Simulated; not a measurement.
# CdIrC4N4: a trial structure relaxed, part 4 of 4

Where does this trial cell of CdIrC4N4 go when cell and atoms are let free?

DFT PBE, scalar-relativistic, plane waves, PAW.

### Step 5. Changing settings: mp_grid.shift [0.5, 0.5, 0.5], scf.algorithm direct_min, mixing.algorithm msr1, mixing.beta 0.7, mixing.ndim 16

input.yaml

```yaml
crystal:
  lattice:
    - [6.2503319961, 0.0, 0.0]
    - [0.0, 6.2503319961, 0.0]
    - [0.0, 0.0, 6.2503319961]
  atoms:
    - { symbol: Cd, position: [0.0, 0.0, 0.0] }
    - { symbol: Ir, position: [0.5, 0.5, 0.5], spin: 1.43 }
    - { symbol: C, position: [0.2055548551, 0.2055548551, 0.2055548551] }
    - { symbol: C, position: [0.2055548551, 0.7944451449, 0.7944451449] }
    - { symbol: C, position: [0.7944451449, 0.2055548551, 0.7944451449] }
    - { symbol: C, position: [0.7944451449, 0.7944451449, 0.2055548551] }
    - { symbol: "N", position: [0.3136771027, 0.3136771027, 0.3136771027] }
    - { symbol: "N", position: [0.3136771027, 0.6863228973, 0.6863228973] }
    - { symbol: "N", position: [0.6863228973, 0.3136771027, 0.6863228973] }
    - { symbol: "N", position: [0.6863228973, 0.6863228973, 0.3136771027] }
basis:
  ecutwfc: 420
kpoints:
  mp_grid: { grid: [6, 6, 6], shift: [0.5, 0.5, 0.5] }
hamiltonian:
  xc: pbe
scf:
  occupations: { method: gaussian, width: 0.02 }
  algorithm: direct_min
  mixing: { algorithm: msr1, beta: 0.7, ndim: 16 }
output:
  forces: true
  eigenvalues: true
  stress: true
magnetization:
  spin_polarized: true
```

Started as:

```bash
$ dft run input.yaml --threads 1 --pin off --max-ram 2560MiB --backend cpu --events-out ev --progress --plain --runs-dir out
```

The log of the run:

```text
Warning: RAYON_NUM_THREADS=1 ignored (pool sized by the plan → 1); use --threads N
Engine: dft, x86_64-unknown-linux-gnu
Pseudopotentials: kind: paw
Pseudopotential: Cd, paw, valence charge 20, recommended cutoff 420 eV (normal), Cd.paw
Pseudopotential: Ir, paw, valence charge 17, recommended cutoff 420 eV (normal), Ir.paw
Pseudopotential: C, paw, valence charge 4, recommended cutoff 420 eV (normal), C.paw
Pseudopotential: N, paw, valence charge 5, recommended cutoff 420 eV (normal), N.paw
Functional definition: PBE
  parameter kappa = 0.804
  parameter beta = 0.06672455060314922
  exchange = pbe_x(kappa = kappa, mu = beta*pi^2/3)
  correlation = pbe_c(beta = beta)
Crystal: 10 atoms, lattice volume = 244.180 Å³
Basis set: ecut = 420 eV, 4801 PW (Γ), exchange–correlation on 90×90×90 points (8 copies of the dense FFT grid, shifted against one another)
Bands: 48, of which v1, the nominal top of the filled ones, is band 37 counted from 1 (36 counted from 0)
Symmetry: 24 space group operations
Space group: P-43m (ITA 215), of the structure as read, at distance tolerance 6.3e-5 Å
Magnetic group: BNS 215.70 (UNI 1572), of the structure as read, at distance tolerance 6.3e-5 Å
k-points: 10 of 216 (time reversal used)
Non-local potential: Cd, projectors of the file, l = 0: 3, l = 1: 2, l = 2: 2, l = 3: 1
Non-local potential: Ir, projectors of the file, l = 0: 3, l = 1: 2, l = 2: 2, l = 3: 1
Non-local potential: C, projectors of the file, l = 0: 2, l = 1: 2, l = 2: 1
Non-local potential: N, projectors of the file, l = 0: 2, l = 1: 2, l = 2: 1
PAW form: soft (Blöchl's): semilocal exchange-correlation on the pseudo side does not see the compensation charge
PAW one-centre angular grid: Cd, 590 points (default); XC on 64 Gauss nodes
PAW one-centre angular grid: Ir, 590 points (default); XC on 64 Gauss nodes
PAW one-centre angular grid: C, 110 points (default); XC on 64 Gauss nodes
PAW one-centre angular grid: N, 110 points (default); XC on 64 Gauss nodes
Initial density: superposition of atomic densities (chi_scale 0.1, normalization cell, long waves kept (reshape's long-wave potential 0.33 eV rms))
Starting moments: Σ|m| = 1.43 μB on 1 of 10 sites
Initial wavefunctions: pseudopotential atomic-orbital guess
Functional: x = pbe(κ = 0.804, μ = 0.2195149727645171), c = pbe(β = 0.06672455060314922)
iter 1 solved again at ethr=2.66e-2 eV; its pass at ethr=1.00e-1 eV (dr2=1.95e1 eV) is discarded
SCF iter   1: F=—  HF=-22727.878830 eV  |F-HF|=—  |Δ(HF+E_count)|=         —  Δρ=4.64e-2 (↑4.29e-2 ↓4.64e-2)  dr2=1.94e1  dr2_m=5.24e-1  M=3.000 μB ∫|m|=3.000 μB  β_m=0.70  ethr=2.66e-2  ⟨swp⟩=2.0  Hψ=4747  notcnv=0
Mixer restart at iter 1: flushing history
preconditioner: auto → none  [insulator: Δε(μ)=0.628 eV  Ē_g=12.005 eV  σ=0.020 eV  W_gap=1.00  n_scr=32 (ndim 16)  ℏωp=17.9 eV  f_vac=0.309  D(μ)=0.00/eV (n_scr^D=0)  ε∞_Penn≈3.2]
SCF iter   2: F=—  HF=-22727.441498 eV  |F-HF|=—  |Δ(HF+E_count)|=   4.37e-1  Δρ=4.34e-2 (↑4.34e-2 ↓4.29e-2)  dr2=3.49e1  dr2_m=7.06e-2  M=3.000 μB ∫|m|=3.001 μB  β_m=0.49  ethr=2.66e-2  ⟨swp⟩=5.1  Hψ=2943  notcnv=0  defer=13
SCF iter   3: F=—  HF=-22722.241062 eV  |F-HF|=—  |Δ(HF+E_count)|=    5.20e0  Δρ=1.55e-2 (↑1.45e-2 ↓1.55e-2)  dr2=2.21e0  dr2_m=4.60e-2  M=3.000 μB ∫|m|=3.001 μB  ethr=2.66e-2  ⟨swp⟩=5.2  Hψ=2639  notcnv=0  defer=12
Mixer restart at iter 3: flushing history
SCF iter   4: F=—  HF=-22722.094824 eV  |F-HF|=—  |Δ(HF+E_count)|=   1.46e-1  Δρ=4.88e-3 (↑4.88e-3 ↓4.55e-3)  dr2=4.93e-1  dr2_m=1.36e-3  M=3.000 μB ∫|m|=3.005 μB  ethr=3.03e-3  ⟨swp⟩=3.3  Hψ=2242  notcnv=0
iter 5 solved again at ethr=5.74e-5 eV; its pass at ethr=6.76e-4 eV (dr2=4.19e-2 eV) is discarded
SCF iter   5: F=—  HF=-22722.020302 eV  |F-HF|=—  |Δ(HF+E_count)|=   7.45e-2  Δρ=1.99e-3 (↑1.82e-3 ↓1.99e-3)  dr2=4.04e-2  dr2_m=2.28e-4  M=3.000 μB ∫|m|=3.003 μB  ethr=5.74e-5  ⟨swp⟩=2.7  Hψ=4107  notcnv=0  defer=1
Mixer restart at iter 5: flushing history
SCF iter   6: F=—  HF=-22722.010718 eV  |F-HF|=—  |Δ(HF+E_count)|=         —  Δρ=3.35e-4 (↑3.35e-4 ↓3.30e-4)  dr2=1.34e-3  dr2_m=8.83e-6  M=3.000 μB ∫|m|=3.004 μB  ethr=5.54e-5  ⟨swp⟩=3.9  Hψ=2197  notcnv=0
Mixer restart at iter 6: flushing history
SCF iter   7: F=—  HF=-22722.010711 eV  |F-HF|=—  |Δ(HF+E_count)|=   7.08e-6  Δρ=2.42e-4 (↑2.42e-4 ↓2.39e-4)  dr2=6.11e-4  dr2_m=9.51e-7  M=3.000 μB ∫|m|=3.004 μB  ethr=1.83e-6  ⟨swp⟩=3.2  Hψ=2597  notcnv=0  defer=2
SCF iter   8: F=—  HF=-22722.010510 eV  |F-HF|=—  |Δ(HF+E_count)|=   2.01e-4  Δρ=6.75e-5 (↑6.75e-5 ↓5.53e-5)  dr2=4.83e-5  dr2_m=6.37e-7  M=3.000 μB ∫|m|=3.004 μB  ethr=8.37e-7  ⟨swp⟩=2.9  Hψ=1741  notcnv=0
SCF iter   9: F=—  HF=-22722.010500 eV  |F-HF|=—  |Δ(HF+E_count)|=   9.21e-6  Δρ=1.88e-5 (↑1.68e-5 ↓1.88e-5)  dr2=2.98e-6  dr2_m=5.97e-8  M=3.000 μB ∫|m|=3.004 μB  ethr=6.62e-8  ⟨swp⟩=2.9  Hψ=1735  notcnv=0
Mixer restart at iter 9: flushing history
SCF iter  10: F=—  HF=-22722.010500 eV  |F-HF|=—  |Δ(HF+E_count)|=   8.52e-7  Δρ=2.17e-6 (↑2.17e-6 ↓1.33e-6)  dr2=9.52e-9  dr2_m=4.85e-9  M=3.000 μB ∫|m|=3.004 μB  β_m=0.53  ethr=4.08e-9  ⟨swp⟩=2.0  Hψ=1691  notcnv=0
SCF iter  11: F=-22722.010500 eV  HF=-22722.010500 eV  |F-HF|=5.46e-9  |Δ(HF+E_count)|=   1.02e-8  Δρ=2.11e-6 (↑8.90e-7 ↓2.11e-6)  dr2=9.36e-9  dr2_m=4.01e-9  M=3.000 μB ∫|m|=3.004 μB  ethr=1.30e-11  ⟨swp⟩=4.0  Hψ=2920  notcnv=0
SCF 1 converged in 11 iterations: F = -22722.010500 eV  dr2 = 9.36e-9
  Residual-converged pass: ⟨swp⟩=1.9  Hψ=993  notcnv=0  max |occ|·‖R‖ = 6.6e-6 eV (tolerance 6.7e-6 eV)  dr2=9.37e-9  dr2_m=4.01e-9  dr2_onsite=8.60e-10  max |Δocc| = 0.0e0
SCF converged after 11 iterations
Magnetization: 3.0000 μB (38.0000 up, 35.0000 down)
Absolute magnetization: 3.0051 μB (∫|ρ↑−ρ↓|, with the PAW one-centre terms)
Spin contamination: 0.0052 ħ² per cell (⟨S²⟩ above its minimum at these occupations)
Per-site moments (μB) at R_I (Å): [(0.008376933501349155, 0.9179423471219367), (1.303078595303166, 0.8320585645467518), (0.035257199560808694, 0.48283943324889733), (0.03525719956080866, 0.48283943324889733), (0.035257199560808694, 0.48283943324889733), (0.035257199560808763, 0.48283943324889733), (0.026994524399756685, 0.48283943324889733), (0.02699452439975666, 0.48283943324889733), (0.026994524399756706, 0.48283943324889733), (0.026994524399756702, 0.48283943324889733)]
Free energy (F): -22722.010500 eV
Harris-Foulkes:  -22722.010500 eV  (|F-HF|=5.46e-9)
Internal energy: -22722.010500 eV  (E = F + TS)
E sigma→0 (E₀):  -22722.010500 eV
Fermi energy:    1.420162 eV
--- Per-component energies (eV) ---
  E_band       = -1363.620212
  E_kinetic    = 1976.148034
  E_local      = -10643.642226  (includes V_loc(G=0)·N_el)
  E_nonlocal   = 408.925693
  E_hartree    = 4404.314683
  E_xc         = -858.863105
  E_vxc        = -1039.379245  (∫ρ·V_xc dr)
  E_paw        = -14212.782478  (= ΣΔE_a)
  E_vpaw       = -874.305079  (= ΣTr[D̂ρ^β])
  E_aug_tail   = 0.000555  (compensation charges beyond the density's cutoff)
  E_ewald      = -3796.111656
  E_smearing   = -0.000000  (= −TS)
  E_closure    = 0.000000  (closes the sum)
  Σ components = -22722.010500   (vs F -22722.010500, Δ=0.00e0)
--- Forces (eV/Å), atoms counted from 1 ---
  atom   1  Cd     0.00000000     0.00000000     0.00000000
  atom   2  Ir    -0.00000000     0.00000000    -0.00000000
  atom   3  C      0.00339843     0.00339843     0.00339843
  atom   4  C      0.00339843    -0.00339843    -0.00339843
  atom   5  C     -0.00339843     0.00339843    -0.00339843
  atom   6  C     -0.00339843    -0.00339843     0.00339843
  atom   7  N     -0.00807541    -0.00807541    -0.00807541
  atom   8  N     -0.00807541     0.00807541     0.00807541
  atom   9  N      0.00807541    -0.00807541     0.00807541
  atom  10  N      0.00807541     0.00807541    -0.00807541
  max |Σ_I F_I| component: 9.19e-17 eV/Å
--- Stress (GPa, compression-positive) ---
        0.024828      -0.000000      -0.000000
       -0.000000       0.024828      -0.000000
        0.000000      -0.000000       0.024828
  P = ⅓ Tr σ = 0.0248 GPa (0.248 kbar)
--- Band table (eV; the first three rows and the last of 20) ---
  k-point 0 ↑: bands = ["-100.4389", "-91.5877", "-61.5052", "-61.5052", "-61.5052", "-48.6069", "-48.6069", "-48.6069", "-16.7786", "-16.6748", "-16.6738", "-16.6738", "-7.7793", "-7.4038", "-7.4038", "-7.3774", "-6.5949", "-6.5635", "-6.5635", "-6.4056", "-6.4056", "-4.8674", "-3.7241", "-3.7241", "-3.1881", "-3.1761", "-3.1761", "-2.6747", "-2.6747", "-2.6492", "-1.9930", "-1.9676", "-1.9676", "-0.3337", "-0.3337", "0.6628", "0.6628", "0.6679", "5.1280", "5.1771", "5.1771", "5.6875", "5.6875", "5.6977", "5.9781", "6.0787", "6.0787", "7.0305"]
  k-point 1 ↑: bands = ["-100.4389", "-91.5877", "-61.5052", "-61.5052", "-61.5052", "-48.6069", "-48.6069", "-48.6069", "-16.7728", "-16.6802", "-16.6742", "-16.6738", "-7.7946", "-7.4020", "-7.4020", "-7.3211", "-6.6629", "-6.5676", "-6.5672", "-6.4043", "-6.4024", "-4.8298", "-3.7177", "-3.7140", "-3.1768", "-3.1395", "-3.1298", "-2.7178", "-2.7044", "-2.6520", "-2.0958", "-2.0146", "-2.0089", "-0.3115", "-0.3099", "0.6969", "0.7583", "0.7663", "5.0223", "5.0549", "5.1852", "5.4945", "5.6490", "5.9478", "5.9718", "6.0633", "6.2845", "7.1070"]
  k-point 2 ↑: bands = ["-100.4389", "-91.5877", "-61.5052", "-61.5052", "-61.5052", "-48.6069", "-48.6069", "-48.6069", "-16.7662", "-16.6868", "-16.6742", "-16.6738", "-7.8078", "-7.4003", "-7.3999", "-7.2573", "-6.7386", "-6.5725", "-6.5711", "-6.4031", "-6.3994", "-4.7938", "-3.7114", "-3.7061", "-3.1551", "-3.0960", "-3.0741", "-2.7583", "-2.7423", "-2.6633", "-2.2064", "-2.0608", "-2.0484", "-0.2872", "-0.2853", "0.7256", "0.8542", "0.8668", "4.9231", "4.9425", "5.2089", "5.3549", "5.5804", "5.9692", "6.0036", "6.4230", "6.4238", "7.0974"]
  k-point 9 ↓: bands = ["-100.4311", "-90.5794", "-61.4976", "-61.4976", "-61.4976", "-47.3476", "-47.3476", "-47.3476", "-16.6199", "-16.5479", "-16.5467", "-16.5467", "-7.5023", "-7.2172", "-7.2172", "-7.1674", "-6.3872", "-6.3872", "-6.3280", "-6.2756", "-6.2756", "-4.6340", "-3.3178", "-3.3178", "-3.2178", "-3.1710", "-3.1710", "-2.4709", "-2.4709", "-2.4521", "-1.8846", "-1.8513", "-1.8513", "0.3524", "0.3524", "2.0655", "2.0710", "2.0710", "5.3967", "5.3967", "5.4071", "6.0427", "6.0427", "6.1117", "6.2977", "6.2977", "6.6197", "7.8279"]
```

It took 2.7 min on 1 thread of AMD EPYC 7R13 (Zen 3), shared host; peak memory 0.79 GiB.

| run | ending | energy change | pressure (GPa) | gap (eV) | abs. moment (μB) | force (eV/Å) | cycles | time |
| --- | --- | --- | --- | --- | --- | --- | --- | --- |
| step 4 | converged | 0 | 0.0 | 1.02 | 3.01 | 0.01 | - | 2.7 min |
| variant | converged | 0.0 meV/atom | 0.0 | 1.08 | 3.01 | 0.01 | 11 | 2.7 min |

Changing the k-point mesh, solver and mixing moves the energy by 0.0 meV/atom, and the gap on the mesh goes from 1.02 to 1.08 eV. Mixing only sets the path, so the shift comes from the other change. Sampling errors of the energy have no fixed sign. A gap read on a mesh depends on which points the mesh holds, and a coarse mesh shifts the density too.

### Step 6. Results

The summary covers parts 1 to 4. Changes of volume or cell count from the first structure of part 1.

| quantity | value |
| --- | --- |
| symmetry at the end (tolerance 0.02 Å) | space group P-43m (No. 215) |
| conventional cell | a = 6.250 Å, b = 6.250 Å, c = 6.250 Å, α = 90.00°, β = 90.00°, γ = 90.00° |
| volume | 24.42 Å³/atom |
| energy over the elements (uncorrected; H, N, O, F and Cl as molecules) | +0.76 eV/atom |
| gap on the mesh | 1.02 eV |
| total moment | 3.00 μB/cell |

In words: The space group P-43m (No. 215) is kept, and the volume per atom grows by 14.2 % from the first guess. With a positive formation energy it can't be a ground state. No finished test with a distortion of lower symmetry is shown, so the end may be a saddle point. Spin-orbit coupling is left out, which matters for the bands of Ir. Other magnetic orders were not searched.
